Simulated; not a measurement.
**Nudged elastic band run: Mg12NO12F3**

Input:

```yaml
crystal:
  lattice:
    - [6.233853, 0.0, 0.0]
    - [3.116927, 5.398675, 0.0]
    - [0.0, 0.0, 18.3624]
  atoms:
    - { symbol: Mg, position: [0.0, 0.0, 0.0544591] }
    - { symbol: O, position: [0.3333333, 0.8333333, 0.1237572] }
    - { symbol: Mg, position: [0.0, 0.5, 0.0544591] }
    - { symbol: O, position: [0.3333333, 0.3333333, 0.1237572] }
    - { symbol: Mg, position: [0.5, 0.0, 0.0544591] }
    - { symbol: O, position: [0.8333333, 0.8333333, 0.1237572] }
    - { symbol: Mg, position: [0.5, 0.5, 0.0544591] }
    - { symbol: O, position: [0.8333333, 0.3333333, 0.1237572] }
    - { symbol: Mg, position: [0.66668445, 0.66666091, 0.19342243] }
    - { symbol: O, position: [-0.01439954, 0.50721833, 0.25198216] }
    - { symbol: Mg, position: [0.66016577, 0.16990384, 0.19632338] }
    - { symbol: O, position: [4.84e-06, 1.00000004, 0.24608803] }
    - { symbol: Mg, position: [0.16994541, 0.66016314, 0.19632416] }
    - { symbol: O, position: [0.50723857, 0.50719018, 0.25198399] }
    - { symbol: Mg, position: [0.16991227, 0.16992771, 0.19632397] }
    - { symbol: O, position: [0.50720664, 0.9855772, 0.25198373] }
    - { symbol: Mg, position: [0.33333893, 0.33333474, 0.34988948] }
    - { symbol: O, position: [0.67808945, 0.1608779, 0.37036376] }
    - { symbol: Mg, position: [0.3093628, 0.84538643, 0.32120094] }
    - { symbol: O, position: [0.66665948, 0.66667834, 0.39728514] }
    - { symbol: Mg, position: [0.84526219, 0.30935638, 0.32119756] }
    - { symbol: O, position: [0.16088045, 0.16104538, 0.37036109] }
    - { symbol: Mg, position: [0.84538827, 0.84526108, 0.32119682] }
    - { symbol: O, position: [0.16104008, 0.6780834, 0.3703608] }
    - { symbol: "N", position: [0.66672985, 0.66665635, 0.46253091] }
    - { symbol: F, position: [0.89927432, 0.55126554, 0.49525758] }
    - { symbol: F, position: [0.54961183, 0.89917816, 0.49528618] }
    - { symbol: F, position: [0.55136451, 0.5495066, 0.49529346] }
basis:
  ecutwfc: 500.0
kpoints:
  mp_grid: { grid: [2, 2, 1] }
hamiltonian:
  xc: r2scan
  dispersion: d3bj
  pseudopotentials: { kind: paw, paw: { folder: soft_1 } }
scf:
  occupations: { method: fermi_dirac, width: 0.02 }
  lower_state_search: "off"
neb:
  images: 5
  f_tol: 0.05
  initial_path: idpp
  max_iterations: 7
  spring: { min: 2.0, max: 10.0 }
  constraints: [{ sites: [0, 1, 2, 3, 4, 5, 6, 7] }]
  final_atoms:
    - { symbol: Mg, position: [0.0, 0.0, 0.05445911] }
    - { symbol: O, position: [0.33333328, 0.83333339, 0.12375724] }
    - { symbol: Mg, position: [-4.0e-08, 0.50000004, 0.05445911] }
    - { symbol: O, position: [0.33333333, 0.33333336, 0.12375724] }
    - { symbol: Mg, position: [0.50000003, 0.0, 0.05445911] }
    - { symbol: O, position: [0.83333331, 0.83333339, 0.12375724] }
    - { symbol: Mg, position: [0.49999999, 0.50000004, 0.05445911] }
    - { symbol: O, position: [0.83333336, 0.33333336, 0.12375724] }
    - { symbol: Mg, position: [0.6647166, 0.66824811, 0.19398853] }
    - { symbol: O, position: [-0.00730801, 0.50521656, 0.24947023] }
    - { symbol: Mg, position: [0.66400354, 0.16689762, 0.19433775] }
    - { symbol: O, position: [-0.00723825, 1.00554986, 0.24835493] }
    - { symbol: Mg, position: [0.17105872, 0.66646313, 0.1975854] }
    - { symbol: O, position: [0.50999544, 0.49557689, 0.25125408] }
    - { symbol: Mg, position: [0.16983452, 0.16609963, 0.19697978] }
    - { symbol: O, position: [0.50824969, 0.9934228, 0.25251131] }
    - { symbol: Mg, position: [0.32302903, 0.34162822, 0.33319506] }
    - { symbol: O, position: [0.66823218, 0.1662515, 0.37102209] }
    - { symbol: Mg, position: [0.32808094, 0.84746895, 0.33311323] }
    - { symbol: O, position: [0.67436512, 0.66275296, 0.37985386] }
    - { symbol: Mg, position: [0.83627651, 0.33252264, 0.32205269] }
    - { symbol: O, position: [0.15432905, 0.17912002, 0.36666267] }
    - { symbol: Mg, position: [0.84360079, 0.82927932, 0.32426561] }
    - { symbol: O, position: [0.16822765, 0.67436368, 0.36492244] }
    - { symbol: "N", position: [0.68528252, 0.61869959, 0.45179053] }
    - { symbol: F, position: [0.67889521, 1.16060069, 0.44868983] }
    - { symbol: F, position: [0.8715996, 0.66348632, 0.47822509] }
    - { symbol: F, position: [0.46897418, 0.82904323, 0.47997358] }
  order_check: false
```

Run as:

```bash
$ dft run input.yaml --threads 4 --pin off --max-ram 10240MiB --backend cpu --events-out ev --progress --plain --runs-dir out
```

Output, in part (warnings, iteration lines):

```
NEB end point (image 0): max|allowed force component| = 2.510e-2 eV/Å (the criterion of neb.relax_end_points is 1.000e-2)
NEB end point (image 6): max|allowed force component| = 1.453e-2 eV/Å (the criterion of neb.relax_end_points is 1.000e-2)
NEB iter   1: max|band force component| = 4.080e0 eV/Å  barrier→ = 3.7309 eV  barrier← = 4.4682 eV  Δτ_max = 0.2000 Å  (230 SCF iters)
NEB iter   2: max|band force component| = 3.537e0 eV/Å  barrier→ = 2.3717 eV  barrier← = 3.1090 eV  Δτ_max = 0.2000 Å  (109 SCF iters)
NEB iter   3: max|band force component| = 6.767e0 eV/Å  barrier→ = 1.6831 eV  barrier← = 2.4204 eV  Δτ_max = 0.1018 Å  (106 SCF iters)
NEB iter   4: max|band force component| = 2.754e0 eV/Å  barrier→ = 1.5187 eV  barrier← = 2.2560 eV  Δτ_max = 0.2000 Å  (106 SCF iters)
NEB iter   5: max|band force component| = 2.624e0 eV/Å  barrier→ = 1.1346 eV  barrier← = 1.8719 eV  Δτ_max = 0.2000 Å  (102 SCF iters)
NEB iter   6: max|band force component| = 3.045e0 eV/Å  barrier→ = 0.7030 eV  barrier← = 1.4403 eV  Δτ_max = 0.2000 Å  (97 SCF iters)
NEB iter   7: max|band force component| = 2.840e0 eV/Å  barrier→ = 0.4573 eV  barrier← = 1.1946 eV  Δτ_max = 0.2000 Å  (93 SCF iters)
Error: NEB band did not converge after 7 iterations: max|band force component| = 2.84e0 eV/Å (threshold 5.0e-2); raise `neb.max_iterations` in a new run, which can start from the last band evaluated (`neb.initial_path`, with `crystal.atoms` and `neb.final_atoms` set to its first and last images), …
```

It did not converge within its limit. The band didn't meet its force threshold, so its energies are provisional: the largest band force was still 2.84 eV/Å, and over the last iterations the top moved between 0.46 and 1.13 eV. Neighbouring images lie up to 2.1 Å apart, so the band is torn or far too coarse. Limits of this set-up: coarse k mesh, thin slab, slab without dipole correction, a typed lattice constant that wasn't relaxed here.

Final band (atoms are numbered from 1 in the order of the input):

```tsv
image	path coordinate (Å)	energy (eV)	N25–F26 (Å)
0	0.00	0.00	1.39
1	1.45	0.22	1.42
2	2.69	0.20	2.29
3	3.58	0.46	2.34
4	4.42	0.13	2.60
5	5.53	-0.24	3.22
6	7.66	-0.74	2.88
```

The run took 41 min on 4 threads of Arm Neoverse V2, on a shared host, peak memory 7.3 GiB.
